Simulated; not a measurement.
# interstitial Li in Si: molecular dynamics

Aim: see whether the interstitial stays in its void or moves on. The start is relaxed first. Runs: 200 steps of 1.5 fs under a Langevin thermostat at 1200 K; 150 steps of 1 fs under a Nosé-Hoover thermostat at 1680 K. The host cell (diamond) has 16 atoms; the extra atom is the last.

Program: an electronic-structure code. Level of theory: DFT LDA, plane waves, PAW, scalar-relativistic, collinear spin. These are calculated values, not measurements.

## (1) The structure to begin with

The cell holds 17 atoms (LiSi16): a = 7.679 Å, b = 7.679 Å, c = 7.679 Å, α = 60.00°, β = 60.00°, γ = 60.00°.

The coordinates stand in the first input below.

## (2) Preparing the start

Contents of input.yaml:

```yaml
accuracy: low
crystal:
  lattice:
    - [0.0, 5.43, 5.43]
    - [5.43, 0.0, 5.43]
    - [5.43, 5.43, 0.0]
  atoms:
    - { symbol: Si, position: [0.0, 0.0, 0.0] }
    - { symbol: Si, position: [0.125, 0.125, 0.125] }
    - { symbol: Si, position: [0.0, 0.0, 0.5] }
    - { symbol: Si, position: [0.125, 0.125, 0.625] }
    - { symbol: Si, position: [0.0, 0.5, 0.0] }
    - { symbol: Si, position: [0.125, 0.625, 0.125] }
    - { symbol: Si, position: [0.0, 0.5, 0.5] }
    - { symbol: Si, position: [0.125, 0.625, 0.625] }
    - { symbol: Si, position: [0.5, 0.0, 0.0] }
    - { symbol: Si, position: [0.625, 0.125, 0.125] }
    - { symbol: Si, position: [0.5, 0.0, 0.5] }
    - { symbol: Si, position: [0.625, 0.125, 0.625] }
    - { symbol: Si, position: [0.5, 0.5, 0.0] }
    - { symbol: Si, position: [0.625, 0.625, 0.125] }
    - { symbol: Si, position: [0.5, 0.5, 0.5] }
    - { symbol: Si, position: [0.625, 0.625, 0.625] }
    - { symbol: Li, position: [0.072267, 0.8056415, 0.323171], spin: 1.0 }
magnetization:
  spin_polarized: true
basis:
  ecutwfc: 420.0
kpoints:
  mp_grid: { grid: [2, 2, 2] }
hamiltonian:
  xc: lda
  pseudopotentials: { kind: paw, paw: { folder: soft_1 } }
scf:
  occupations: { method: fermi_dirac, width: 0.05 }
  lower_state_search: "off"
relax:
  f_tol: 0.08
  max_steps: 25
  adjacent_minimum: "off"
```

The run is started by

```sh
$ dft run input.yaml --threads 1 --pin off --max-ram 3072MiB --backend cpu --events-out ev --progress --plain --runs-dir out
```

The program printed (excerpt; [...] marks lines left out):

```text
Warning: <dir> the record states the generating functional pbe (its physics header spells it `PBE`), which answers neither for hamiltonian.xc's functional nor for the lda family's — results may be inconsistent (PPs are generated against a specific XC)
[...]
Warning: RAYON_NUM_THREADS=1 ignored (pool sized by the plan → 1); use --threads N
[...]
Pseudopotentials: kind: paw
Pseudopotential: Si, paw, valence charge 4, recommended cutoff 420 eV (normal), <dir>
Pseudopotential: Li, paw, valence charge 3, recommended cutoff 420 eV (normal), <dir>
Functional definition: SPW92
[...]
Crystal: 17 atoms, lattice volume = 320.206 Å³
Basis set: ecut = 420 eV, 6231 PW (Γ)
Bands: 51, of which v1, the nominal top of the filled ones, is band 34 counted from 1 (33 counted from 0)
Symmetry: 1 space group operations
Space group: P1 (ITA 1), of the structure as read, at distance tolerance 6.8e-5 Å
Magnetic group: BNS 1.1 (UNI 1), of the structure as read, at distance tolerance 6.8e-5 Å
k-points: 8
[...]
spin-set hold released at iteration 7 (site moments contracting): the magnetisation degrees of freedom join the quasi-Newton model from the next iteration; the mixer history was flushed
[...]
WARN: the starting moments were not kept: the SCF closed with an absolute magnetisation of 5.1e-4 μB, where they sum to 1 μB in size (1 site). That is at most 0.1 of that sum. Measured as dr2_m measures the in/out step, that magnetisation stands 2.4e-9 eV from none, at or under the [...]
relax step   1: F+E_penalty+E_count = -9937.64176279 eV  Δ(F+E_penalty+E_count) = +0.000e0 eV  max|allowed force component| = 1.690e0 eV/Å  Δτ_max = 0.0000 Å  (11 SCF iters, dr2 threshold 1.00e-4 eV, accepted)
[...]
Starting moments: Σ|m| = 1 μB on 1 of 17 sites; this step starts from the density that it was given
[...]
spin=Collinear: Resta preconditioning applied to the charge; magnetization (m = ρ↑ − ρ↓) channel mixes plain (no charge-response kernel on spin).
[...]
SCF iter   5: F=-9937.973378 eV  HF=-9937.973377 eV  |F-HF|=2.20e-7  |Δ(HF+E_count)|=   1.09e-7  Δρ=1.05e-5 (↑1.03e-5 ↓1.05e-5)  dr2=1.29e-6  dr2_m=7.60e-8  M=0.000 μB ∫|m|=0.000 μB  β_m=0.90  ethr=2.45e-8  ⟨swp⟩=1.5  Hψ=2059  notcnv=0
[...]
```

## (3) The output, continued: start relaxed

The log, continued:

```text
the starting moments were not kept: the SCF closed with an absolute magnetisation of 6.7e-6 μB, where they sum to 1 μB in size (1 site). That is at most 0.1 of that sum. Measured as dr2_m measures the in/out step, that magnetisation stands 7.7e-13 eV from none, at or under the dr2_threshold of 1.0e-4 eV: it is no larger than a step whose dr2_m would equal this threshold.
relax step   2: F+E_penalty+E_count = -9937.97337779 eV  Δ(F+E_penalty+E_count) = -3.316e-1 eV  max|allowed force component| = 6.769e-1 eV/Å  Δτ_max = 0.0927 Å  (6 SCF iters, dr2 threshold 1.00e-4 eV, accepted)
preconditioner: auto → Resta (q_TF=auto, 2.102 Å⁻¹)  ε∞=5.4  [insulator: Δε(μ)=0.174 eV  Ē_g=7.949 eV  σ=0.050 eV  W_gap=0.54  n_scr=58 (ndim 8)  ℏωp=16.7 eV  f_vac=0.000  D(μ)=3.78/eV (n_scr^D=14)  ε∞_Penn≈5.4]
spin=Collinear: Resta preconditioning applied to the charge; magnetization (m = ρ↑ − ρ↓) channel mixes plain (no charge-response kernel on spin).
the starting moments were not kept: the SCF closed with an absolute magnetisation of 1.4e-4 μB, where they sum to 1 μB in size (1 site). That is at most 0.1 of that sum. Measured as dr2_m measures the in/out step, that magnetisation stands 6.9e-10 eV from none, at or under the dr2_threshold of 2.9e-5 eV: it is no larger than a step whose dr2_m would equal this threshold.
relax step   3: F+E_penalty+E_count = -9938.06720987 eV  Δ(F+E_penalty+E_count) = -9.383e-2 eV  max|allowed force component| = 1.646e-1 eV/Å  Δτ_max = 0.0910 Å  (5 SCF iters, dr2 threshold 2.86e-5 eV, accepted)
preconditioner: auto → Resta (q_TF=auto, 2.102 Å⁻¹)  ε∞=5.4  [insulator: Δε(μ)=0.143 eV  Ē_g=7.949 eV  σ=0.050 eV  W_gap=0.50  n_scr=58 (ndim 8)  ℏωp=16.7 eV  f_vac=0.000  D(μ)=3.88/eV (n_scr^D=14)  ε∞_Penn≈5.4]
spin=Collinear: Resta preconditioning applied to the charge; magnetization (m = ρ↑ − ρ↓) channel mixes plain (no charge-response kernel on spin).
the starting moments were not kept: the SCF closed with an absolute magnetisation of 2.5e-6 μB, where they sum to 1 μB in size (1 site). That is at most 0.1 of that sum. Measured as dr2_m measures the in/out step, that magnetisation stands 1.3e-13 eV from none, at or under the dr2_threshold of 1.0e-7 eV: it is no larger than a step whose dr2_m would equal this threshold.
relax step   4: F+E_penalty+E_count = -9938.14637517 eV  Δ(F+E_penalty+E_count) = -7.917e-2 eV  max|allowed force component| = 3.315e-1 eV/Å  Δτ_max = 0.2000 Å  (8 SCF iters, accepted)
preconditioner: auto → Kerker (q_TF=auto, 2.102 Å⁻¹)  [metal: Δε(μ)=0.111 eV  Ē_g=7.950 eV  σ=0.050 eV  W_gap=0.44  n_scr=58 (ndim 8)  ℏωp=16.7 eV  f_vac=0.000  D(μ)=4.20/eV (n_scr^D=14)]
spin=Collinear: Kerker preconditioning applied to the charge; magnetization (m = ρ↑ − ρ↓) channel mixes plain (no charge-response kernel on spin).
the starting moments were not kept: the SCF closed with an absolute magnetisation of 3.7e-5 μB, where they sum to 1 μB in size (1 site). That is at most 0.1 of that sum. Measured as dr2_m measures the in/out step, that magnetisation stands 2.9e-11 eV from none, at or under the dr2_threshold of 6.9e-6 eV: it is no larger than a step whose dr2_m would equal this threshold.
relax step   5: F+E_penalty+E_count = -9938.26369784 eV  Δ(F+E_penalty+E_count) = -1.173e-1 eV  max|allowed force component| = 3.557e-1 eV/Å  Δτ_max = 0.1948 Å  (7 SCF iters, dr2 threshold 6.87e-6 eV, accepted)
preconditioner: auto → Kerker (q_TF=auto, 2.102 Å⁻¹)  [metal: Δε(μ)=0.107 eV  Ē_g=7.954 eV  σ=0.050 eV  W_gap=0.44  n_scr=58 (ndim 8)  ℏωp=16.7 eV  f_vac=0.000  D(μ)=4.37/eV (n_scr^D=14)]
spin=Collinear: Kerker preconditioning applied to the charge; magnetization (m = ρ↑ − ρ↓) channel mixes plain (no charge-response kernel on spin).
the starting moments were not kept: the SCF closed with an absolute magnetisation of 6.9e-5 μB, where they sum to 1 μB in size (1 site). That is at most 0.1 of that sum. Measured as dr2_m measures the in/out step, that magnetisation stands 1.0e-10 eV from none, at or under the dr2_threshold of 1.0e-4 eV: it is no larger than a step whose dr2_m would equal this threshold.
relax step   6: F+E_penalty+E_count = -9938.37890931 eV  Δ(F+E_penalty+E_count) = -1.152e-1 eV  max|allowed force component| = 2.835e-1 eV/Å  Δτ_max = 0.1951 Å  (6 SCF iters, dr2 threshold 1.00e-4 eV, accepted)
preconditioner: auto → Resta (q_TF=auto, 2.102 Å⁻¹)  ε∞=5.4  [insulator: Δε(μ)=0.159 eV  Ē_g=7.963 eV  σ=0.050 eV  W_gap=0.57  n_scr=58 (ndim 8)  ℏωp=16.7 eV  f_vac=0.000  D(μ)=4.23/eV (n_scr^D=14)  ε∞_Penn≈5.4]
spin=Collinear: Resta preconditioning applied to the charge; magnetization (m = ρ↑ − ρ↓) channel mixes plain (no charge-response kernel on spin).
the starting moments were not kept: the SCF closed with an absolute magnetisation of 9.7e-5 μB, where they sum to 1 μB in size (1 site). That is at most 0.1 of that sum. Measured as dr2_m measures the in/out step, that magnetisation stands 1.8e-10 eV from none, at or under the dr2_threshold of 5.1e-5 eV: it is no larger than a step whose dr2_m would equal this threshold.
relax step   7: F+E_penalty+E_count = -9938.49101806 eV  Δ(F+E_penalty+E_count) = -1.121e-1 eV  max|allowed force component| = 1.444e-1 eV/Å  Δτ_max = 0.2000 Å  (6 SCF iters, dr2 threshold 5.11e-5 eV, accepted)
preconditioner: auto → Resta (q_TF=auto, 2.102 Å⁻¹)  ε∞=5.4  [insulator: Δε(μ)=0.187 eV  Ē_g=7.968 eV  σ=0.050 eV  W_gap=0.63  n_scr=58 (ndim 8)  ℏωp=16.7 eV  f_vac=0.000  D(μ)=4.14/eV (n_scr^D=14)  ε∞_Penn≈5.4]
spin=Collinear: Resta preconditioning applied to the charge; magnetization (m = ρ↑ − ρ↓) channel mixes plain (no charge-response kernel on spin).
the starting moments were not kept: the SCF closed with an absolute magnetisation of 9.6e-7 μB, where they sum to 1 μB in size (1 site). That is at most 0.1 of that sum. Measured as dr2_m measures the in/out step, that magnetisation stands 2.1e-14 eV from none, at or under the dr2_threshold of 1.0e-7 eV: it is no larger than a step whose dr2_m would equal this threshold.
relax step   8: F+E_penalty+E_count = -9938.52704901 eV  Δ(F+E_penalty+E_count) = -3.603e-2 eV  max|allowed force component| = 1.051e-2 eV/Å  Δτ_max = 0.1522 Å  (8 SCF iters, accepted)
Magnetization: 0.0000 μB (33.5000 up, 33.5000 down)
Absolute magnetization: 0.0000 μB (∫|ρ↑−ρ↓|, with the PAW one-centre terms)
Spin contamination: 0.0000 ħ² per cell (⟨S²⟩ above its minimum at these occupations)
Per-site moments (μB) at R_I (Å): [(-9.215531634525459e-9, 0.9685009441805913), (-8.89099035425177e-9, 0.9490581849557863), (-7.558622520263512e-9, 0.9684948555789529), (-1.1586792366423347e-8, 0.961954424371607), (1.0312054012434001e-8, 0.9490262044909739), (-8.236052946437265e-9, 0.9490262044909739), (-8.7666624309794e-9, 0.9684953126434472), (-9.977094783717219e-9, 0.9491399402403358), (2.828639448713984e-9, 0.9685324466758011), (8.617956770943767e-9, 0.9615462768784326), (-7.029708069017303e-9, 0.9614983477798613), (9.42656064702136e-9, 0.9614983477798613), (4.874743872623304e-9, 0.9685586065552915), (-9.57657915975299e-9, 0.9491872666509031), (2.9970232026780285e-9, 0.968504328831487), (9.795977218821345e-9, 0.9615112245743412), (5.168931700386393e-9, 0.99000409038656)]
Free energy (F): -9938.527049 eV
Harris-Foulkes:  -9938.527049 eV  (|F-HF|=2.18e-11)
[...]
Internal energy: -9938.494012 eV  (E = F + TS)
E sigma→0 (E₀):  -9938.510531 eV
Entropy (-TS):   -0.033037 eV (-1.943 meV/atom)
Fermi energy:    6.836841 eV
--- Per-component energies (eV) ---
  E_band       = 1.507060
  E_kinetic    = 677.056478
  E_local      = -530.114308  (includes V_loc(G=0)·N_el)
  E_nonlocal   = 361.840211
  E_hartree    = 163.549272
  E_xc         = -907.359905
  E_vxc        = -783.708387  (∫ρ·V_xc dr)
  E_paw        = -7782.634926  (= ΣΔE_a)
  E_vpaw       = -50.666287  (= ΣTr[D̂ρ^β])
  E_aug_tail   = 0.000831  (compensation charges beyond the density's cutoff)
  E_ewald      = -1922.180959
  E_core_change = 1.349293  (= ΣΔE_core)
  E_smearing   = -0.033037  (= −TS)
  E_closure    = 0.000000  (closes the sum)
  Σ components = -9938.527049   (vs F -9938.527049, Δ=0.00e0)
--- Forces (eV/Å), atoms counted from 1 ---
  atom   1  Si    -0.00019417    -0.00142458    -0.00010201
  atom   2  Si     0.00286221    -0.00414597    -0.00612270
  atom   3  Si     0.00360914    -0.00023065     0.00062316
  atom   4  Si    -0.00043632     0.00106255     0.00051542
  atom   5  Si    -0.00375991     0.00160211     0.00318609
  atom   6  Si     0.00612364    -0.00362128    -0.00262180
  atom   7  Si    -0.00072214    -0.00042362    -0.00299089
  atom   8  Si     0.00458648    -0.00543957    -0.00486857
  atom   9  Si    -0.00814438     0.01021459    -0.00207059
  atom  10  Si     0.00281933    -0.00034846    -0.00238839
  atom  11  Si     0.00852707    -0.01051172    -0.00907371
  atom  12  Si     0.00020537    -0.00252114    -0.00359744
  atom  13  Si     0.00134633     0.00982537     0.00838335
  atom  14  Si    -0.00409038     0.00218108     0.00344041
  atom  15  Si    -0.00916782    -0.00362714     0.00979797
  atom  16  Si     0.00366553    -0.00215963    -0.00030211
  atom  17  Li    -0.00722988     0.00956739     0.00819150
  max |Σ_I F_I| component: 6.76e-7 eV/Å
--- Relaxed structure (8 steps of the walk, 8 accepted, 0 SCFs on fresh bases) ---
  F+E_penalty+E_count = -9938.52704901 eV   max|allowed force component| = 1.051e-2 eV/Å
  atoms:
    - { symbol: Si, position: [-0.011629064753503464, 0.00486843196947581, 0.002295859487719566] }
    - { symbol: Si, position: [0.11179793123377998, 0.1367542118856921, 0.12641996986454157] }
    - { symbol: Si, position: [-0.011498013145078919, 0.004777220860513968, 0.5058296243763234] }
    - { symbol: Si, position: [0.11891925308142196, 0.12681895279892, 0.6278364721254575] }
    - { symbol: Si, position: [-0.011728031875299388, 0.5036958728372997, 0.004723924412101926] }
    - { symbol: Si, position: [0.1117518618623961, 0.6254300497137799, 0.12643930322143843] }
    - { symbol: Si, position: [-0.011541323429058226, 0.5012812790348428, 0.5058578099370583] }
    - { symbol: Si, position: [0.11188587500412495, 0.6253727606544689, 0.6377509503300827] }
    - { symbol: Si, position: [0.49081799431707873, 0.005374007984482204, 0.002600174825225149] }
    - { symbol: Si, position: [0.613947676800019, 0.12716633126330237, 0.13213338259567597] }
    - { symbol: Si, position: [0.49084936582727645, 0.0028320229842411226, 0.5039046615870848] }
    - { symbol: Si, position: [0.6140800715927608, 0.12709879026964266, 0.6281602529881474] }
    - { symbol: Si, position: [0.4907850871457624, 0.5016268067382433, 0.0026322256460616367] }
    - { symbol: Si, position: [0.6212781538826851, 0.6260173425805527, 0.12711896512603604] }
    - { symbol: Si, position: [0.4908804983904733, 0.5015269029265232, 0.5064524362089344] }
    - { symbol: Si, position: [0.6140369304888463, 0.6310740760023498, 0.6281820043467417] }
    - { symbol: Li, position: [0.23763273357631548, 0.7539264394956693, 0.2548329829213703] }
```

Wall time 100 s (1 thread of Arm Neoverse V1, shared host); peak memory 0.6 GiB.

Step by step:

| step | energy from step 1 (eV/cell) | largest force component (eV/Å) |
| --- | --- | --- |
| 1 | 0.0000 | 1.6900 |
| 2 | -0.3316 | 0.6769 |
| 3 | -0.4254 | 0.1646 |
| 4 | -0.5046 | 0.3315 |
| 5 | -0.6219 | 0.3557 |
| 6 | -0.7371 | 0.2835 |
| 7 | -0.8493 | 0.1444 |
| 8 | -0.8853 | 0.0105 |

Step 1 is the start.

Largest move: Li17, 1.04 Å.

## (4) Run 1

200 steps of 1.5 fs under a Langevin thermostat at 1200 K, from the relaxed start.

Contents of input.yaml:

```yaml
accuracy: low
crystal:
  lattice:
    - [0.0, 5.43, 5.43]
    - [5.43, 0.0, 5.43]
    - [5.43, 5.43, 0.0]
  atoms:
    - { symbol: Si, position: [-0.01162906, 0.00486843, 0.00229586] }
    - { symbol: Si, position: [0.11179793, 0.13675421, 0.12641997] }
    - { symbol: Si, position: [-0.01149801, 0.00477722, 0.50582962] }
    - { symbol: Si, position: [0.11891925, 0.12681895, 0.62783647] }
    - { symbol: Si, position: [-0.01172803, 0.50369587, 0.00472392] }
    - { symbol: Si, position: [0.11175186, 0.62543005, 0.1264393] }
    - { symbol: Si, position: [-0.01154132, 0.50128128, 0.50585781] }
    - { symbol: Si, position: [0.11188588, 0.62537276, 0.63775095] }
    - { symbol: Si, position: [0.49081799, 0.00537401, 0.00260017] }
    - { symbol: Si, position: [0.61394768, 0.12716633, 0.13213338] }
    - { symbol: Si, position: [0.49084937, 0.00283202, 0.50390466] }
    - { symbol: Si, position: [0.61408007, 0.12709879, 0.62816025] }
    - { symbol: Si, position: [0.49078509, 0.50162681, 0.00263223] }
    - { symbol: Si, position: [0.62127815, 0.62601734, 0.12711897] }
    - { symbol: Si, position: [0.4908805, 0.5015269, 0.50645244] }
    - { symbol: Si, position: [0.61403693, 0.63107408, 0.628182] }
    - { symbol: Li, position: [0.23763273, 0.75392644, 0.25483298] }
magnetization:
  spin_polarized: true
basis:
  ecutwfc: 420.0
kpoints:
  mp_grid: { grid: [2, 2, 2] }
hamiltonian:
  xc: lda
  pseudopotentials: { kind: paw, paw: { folder: soft_1 } }
scf:
  occupations: { method: fermi_dirac, width: 0.05 }
  lower_state_search: "off"
  max_iter: 92
md:
  timestep: 1.5
  n_steps: 200
  ensemble: nvt_langevin
  temperature: 1200.0
  initial_velocities: maxwell_boltzmann
  seed: 450946
  friction: 0.5
```

The run is started by

```sh
$ dft run input.yaml --threads 1 --pin off --max-ram 3072MiB --backend cpu --events-out ev --progress --plain --runs-dir out
```

The program printed (excerpt; [...] marks lines left out):

```text
Warning: md: disabling space-group detection — thermal motion breaks the input geometry's symmetry, so no spatial operation reduces the k-mesh or symmetrises the density; time reversal is kept, so that k and −k are solved as one point where they differ and the mesh holds both, and exact [...]
Warning: <dir> the record states the generating functional pbe (its physics header spells it `PBE`), which answers neither for hamiltonian.xc's functional nor for the lda family's — results may be inconsistent (PPs are generated against a specific XC)
[...]
Warning: RAYON_NUM_THREADS=1 ignored (pool sized by the plan → 1); use --threads N
[...]
Pseudopotentials: kind: paw
[...]
spin=Collinear: Resta preconditioning applied to the charge; magnetization (m = ρ↑ − ρ↓) channel mixes plain (no charge-response kernel on spin).
[...]
spin=Collinear: Kerker preconditioning applied to the charge; magnetization (m = ρ↑ − ρ↓) channel mixes plain (no charge-response kernel on spin).
[...]
md step     0: t =     0.00 fs  T =  1129.4 K  F+E_penalty+E_count = -9938.52704900 eV  E_kin = 2.481792 eV  (11 SCF iters)
[...]
md step     1: t =     1.50 fs  T =  1286.7 K  F+E_penalty+E_count = -9938.49915225 eV  E_kin = 2.827432 eV  (5 SCF iters)
[...]
SCF iter   1: F=—  HF=-9938.426397 eV  |F-HF|=—  |Δ(HF+E_count)|=         —  Δρ=6.78e-4 (↑6.78e-4 ↓6.78e-4)  dr2=8.74e-3  dr2_m=0.00e0  M=0.000 μB ∫|m|=0.000 μB  β_m=0.30  ethr=9.34e-6  ⟨swp⟩=5.0  Hψ=2007  notcnv=0  defer=5
[...]
```

## (5) The log goes on: dynamics from the start

Output, continued (excerpt; [...] marks lines left out):

```text
[...]
spin=Collinear: Resta preconditioning applied to the charge; magnetization (m = ρ↑ − ρ↓) channel mixes plain (no charge-response kernel on spin).
md step     2: t =     3.00 fs  T =  1433.0 K  F+E_penalty+E_count = -9938.42383536 eV  E_kin = 3.148976 eV  (5 SCF iters)
[...]
md step    18: t =    27.00 fs  T =  1038.8 K  F+E_penalty+E_count = -9937.58789633 eV  E_kin = 2.282611 eV  (6 SCF iters)
[...]
  atom   3  Si     1.55582579     1.87449247    -1.50645566
  atom   4  Si     1.37183210    -1.10982912    -1.02035068
  atom   5  Si     1.38170607    -1.13356491     0.85721186
  atom   6  Si    -0.63994006     0.32690002    -1.61117046
  atom   7  Si    -0.38568368    -0.30077898     0.40441981
  atom   8  Si    -0.32084187     0.29990598     0.38468277
[...]
--- MD trajectory: 200 steps, t = 0.0 → 300.0 fs ---
  final state: T = 1470.3 K   F+E_penalty+E_count = -9936.72640405 eV   E_kin = 3.230798 eV
```

Run time: 18 min. Hardware: 1 thread of Arm Neoverse V1, shared host; peak memory 0.57 GiB.

(Part 1 of 3 ends here.)
